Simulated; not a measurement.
# RuN: the cost of one run

Computed with an electronic-structure code (DFT PBE, scalar-relativistic, plane waves, PAW, unless a step's input says otherwise).

3 further runs of the same task are left out: 1 that didn't finish, 2 set aside as unsound or not needed.

## 1. The starting structure

Symmetry: Fd-3m, No. 227, cubic system. The conventional cell has a = 5.549 Å, b = 5.549 Å, c = 5.549 Å, α = 90.00°, β = 90.00°, γ = 90.00°. Ru (site symmetry -43m) has 4 Ru at 2.40 Å and 4 N at 2.40 Å as nearest neighbours. Around N (site symmetry -43m) lie 4 Ru at 2.40 Å and 4 N at 2.40 Å.

As a file:

```xyz
4
Lattice="0.0000 2.7746 2.7746 2.7746 0.0000 2.7746 2.7746 2.7746 0.0000" Properties=species:S:1:pos:R:3 pbc="T T T"
Ru    2.7746    2.7746    2.7746
Ru    4.1620    4.1620    4.1620
N     1.3873    1.3873    1.3873
N     0.0000    0.0000    0.0000
```

The cell was relaxed beforehand at this level, from a generated guess; it needn't be the stable form of this composition. At a tolerance of 0.05 Å it has space group Fd-3m (No. 227); it has 10.68 Å³/atom, an uncorrected energy of +2.01 eV/atom over the elements.

## 2. Bands, states and charges

The input, input.yaml:

```yaml
crystal:
  lattice:
    - [0.0, 2.7746417608, 2.7746417608]
    - [2.7746417608, 0.0, 2.7746417608]
    - [2.7746417608, 2.7746417608, 0.0]
  atoms:
    - { symbol: Ru, position: [0.5, 0.5, 0.5] }
    - { symbol: Ru, position: [0.75, 0.75, 0.75] }
    - { symbol: "N", position: [0.25, 0.25, 0.25] }
    - { symbol: "N", position: [0.0, 0.0, 0.0] }
basis:
  ecutwfc: 420
kpoints:
  mp_grid: { grid: [14, 14, 14] }
  band_path:
    path:
      - [[0.0, 0.0, 0.0], [0.5, 0.0, 0.5], [0.625, 0.25, 0.625]]
      - [[0.375, 0.375, 0.75], [0.0, 0.0, 0.0], [0.5, 0.5, 0.5], [0.5, 0.25, 0.75], [0.5, 0.0, 0.5]]
    npoints: 14
hamiltonian:
  xc: pbe
scf:
  occupations: { method: gaussian, width: 0.1 }
  n_extra_bands: 10
output:
  forces: true
  stress: true
  eigenvalues: true
  populations: true
  dos: { projected: true, de: 0.02, nscf_kmesh: { grid: [17, 17, 17] } }
  bader: true
  write_density: true
  write_potential: true
  elf: true
  volumetric_format: npy
```

Launch:

```console
dft run input.yaml --threads 1 --pin off --max-ram 2048MiB --backend cpu --events-out ev --progress --plain --runs-dir out
```

What time and memory should one allow on 1 thread of Arm Neoverse V1, shared host?

About 42 s, with a peak of 0.39 GiB.
